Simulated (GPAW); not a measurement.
EuMo:

```
CELL_PARAMETERS angstrom
3.53145 0.00000 0.00000
0.00000 3.53145 0.00000
0.00000 0.00000 3.53145
ATOMIC_POSITIONS crystal
Eu 0.50000 0.50000 0.50000
Mo 0.00000 0.00000 0.00000
```

The cell was built by a generator and needn't be a form met in nature.

Base run:

* Program: GPAW 26.7.0
* Functional: r2SCAN
* Potentials or basis: GPAW PAW data sets (gpaw-data 1.2.1)
* Cutoff: 800 eV
* Basis: pw
* k mesh: 6 × 6 × 6
* Occupations: fermi-dirac, width 0.05 eV
* Spin: no spin polarisation

Its results: band gap on the k mesh none (metal or under the smearing width); pressure -10.0 GPa.

Question: The run is repeated on the same cell with these changes: spin from no spin polarisation to collinear spin, ferromagnetic start. What comes out?

Answer: Band gap on the k mesh none (metal or under the smearing width); pressure 6.3 GPa; net moment 9.06 μB per cell; site moments Eu +6.54; Mo +1.67 μB.

Caveats: one-centre terms of the f shell are cut off; the PAW data sets were made with another functional, which shifts forces and pressure a little; without U or exact exchange the f levels are misplaced, which can close gaps and shift moments and volumes; spin-orbit coupling is left out, which moves the levels of the heavy elements (some runs).

Cost: of two timed runs behind this (r2SCAN single point; inputs of 2 atoms), the shorter needed 99 s of wall time and the longer 4.4 min, on one thread of Arm Neoverse V2. The hosts were shared with other jobs.
